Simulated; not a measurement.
# C2H9B2N: comparison of dispersion corrections, by script

The task is a comparison of dispersion corrections, for C2H9B2N.

Program: the Python package of the program. The levels of theory stand in the script. These are calculated values, not measurements.

## 1. Starting point

Bond lengths: B1–N2 1.500 Å, N2–B3 1.528 Å, N2–C4 1.472 Å, C4–C5 1.497 Å, B1–H6 1.257 Å, B1–H7 1.159 Å, B3–H8 1.117 Å, B3–H9 1.217 Å, C4–H10 1.059 Å, C4–H11 1.191 Å, C5–H12 1.139 Å, C5–H13 1.130 Å, C5–H14 1.158 Å. Angles (14 of 21 angles, heavy atoms first): B1–N2–B3 105.0°, B1–N2–C4 116.4°, B3–N2–C4 109.7°, N2–C4–C5 113.4°, N2–B1–H6 119.0°, N2–B1–H7 124.0°, N2–B3–H8 123.0°, N2–B3–H9 116.4°, N2–C4–H10 112.2°, N2–C4–H11 106.8°, C5–C4–H10 109.9°, C5–C4–H11 107.3°, C4–C5–H12 108.0°, C4–C5–H13 111.6°.

c2h9b2n.xyz, read by the script:

```xyz
14

B    -0.68990   -0.20040    1.53170
N     0.33580   -0.47350    0.47160
B     0.31510   -1.98980    0.28110
C     0.13010    0.19180   -0.82500
C     0.38960    1.66580   -0.78450
H    -1.72780    0.44000    1.22630
H    -0.57030   -0.50760    2.64310
H    -0.56090   -2.53860   -0.14220
H     1.32540   -2.58960    0.59850
H     0.70000   -0.25410   -1.59870
H    -1.01630    0.04170   -1.11190
H     1.46080    1.82550   -0.43060
H     0.20590    2.14790   -1.78990
H    -0.31050    2.21170   -0.04050
```

## 2. The script

Input file c2h9b2n.py:

```python
# -*- coding: utf-8 -*-
"""Dispersion corrections for C2H9B2N."""

import dft as az

system = az.Crystal.molecule_from_extxyz("c2h9b2n.xyz")

model = system.calculation().basis(gaussian="def2-SVP")
for name in ["b3lyp", "pbe"]:
    for correction in ("d3bj", "d4"):
        data = model.functional(name, dispersion=correction).run(threads=1, backend="cpu").report
        print(f"{name:8s} {correction:5s} total {data['free_energy_ev']:.5f} eV, of which dispersion {1000 * data['dispersion']['energy']['ev']:.2f} meV")
```

## 3. The input behind the calls

The package turns the script's settings into the engine's input (first run):

```yaml
crystal:
  periodic: [false, false, false]
  atoms:
    - { symbol: B, position_ang: [-0.6899, -0.2004, 1.5317] }
    - { symbol: "N", position_ang: [0.3358, -0.4735, 0.4716] }
    - { symbol: B, position_ang: [0.3151, -1.9898, 0.2811] }
    - { symbol: C, position_ang: [0.1301, 0.1918, -0.825] }
    - { symbol: C, position_ang: [0.3896, 1.6658, -0.7845] }
    - { symbol: H, position_ang: [-1.7278, 0.44, 1.2263] }
    - { symbol: H, position_ang: [-0.5703, -0.5076, 2.6431] }
    - { symbol: H, position_ang: [-0.5609, -2.5386, -0.1422] }
    - { symbol: H, position_ang: [1.3254, -2.5896, 0.5985] }
    - { symbol: H, position_ang: [0.7, -0.2541, -1.5987] }
    - { symbol: H, position_ang: [-1.0163, 0.0417, -1.1119] }
    - { symbol: H, position_ang: [1.4608, 1.8255, -0.4306] }
    - { symbol: H, position_ang: [0.2059, 2.1479, -1.7899] }
    - { symbol: H, position_ang: [-0.3105, 2.2117, -0.0405] }
basis:
  gaussian:
    orbitals: def2-SVP
hamiltonian:
  xc: b3lyp
  dispersion: d3bj
```

## 4. Launch

On the command line:

```console
$ python c2h9b2n.py
```

What it wrote:

```text
b3lyp    d3bj  total -5059.57384 eV, of which dispersion -456.71 meV
b3lyp    d4    total -5059.52322 eV, of which dispersion -406.09 meV
pbe      d3bj  total -5051.36290 eV, of which dispersion -271.74 meV
pbe      d4    total -5051.34630 eV, of which dispersion -255.14 meV
```

Wall time 15 s (1 thread of Arm Neoverse V1, shared host); peak memory 0.25 GiB.

## 5. Inputs of later runs

The engine's inputs for the other runs:

Run 2, against run 1:

```diff
@@ -23 +23 @@
-  dispersion: d3bj
+  dispersion: d4
```

Run 3, against run 1:

```diff
@@ -22 +22 @@
-  xc: b3lyp
+  xc: pbe
```

Run 4, against run 1:

```diff
@@ -22,2 +22,2 @@
-  xc: b3lyp
-  dispersion: d3bj
+  xc: pbe
+  dispersion: d4
```

## 6. Run by run

The 4 runs, in the order started:

| run | functional | dispersion | energy (eV) | SCF cycles | CPU time (s) |
| --- | --- | --- | --- | --- | --- |
| 1 | b3lyp | d3bj | -5059.5738 | 18 | 3.9 |
| 2 | b3lyp | d4 | -5059.5232 | 18 | 3.8 |
| 3 | pbe | d3bj | -5051.3629 | 19 | 3.5 |
| 4 | pbe | d4 | -5051.3463 | 19 | 3.5 |

Totals under unlike functionals or potentials can't be compared directly.

## 7. What came out

| quantity | value |
| --- | --- |
| dispersion energy | -456.71 to -255.14 meV |
| runs compared | 4 |

In words: The dispersion term depends on the functional it is damped for, so it isn't a property of the molecule alone. All 4 runs converged, in 18 to 19 cycles. What to keep in mind:
- The geometry is a force-field or estimated start, not a minimum of this method, and the basis set is short of its limit. D4 holds the three-body term, and d3bj doesn't.
- b3lyp holds the VWN-RPA fit, as in Gaussian; the form of ORCA and Turbomole is b3lyp5.
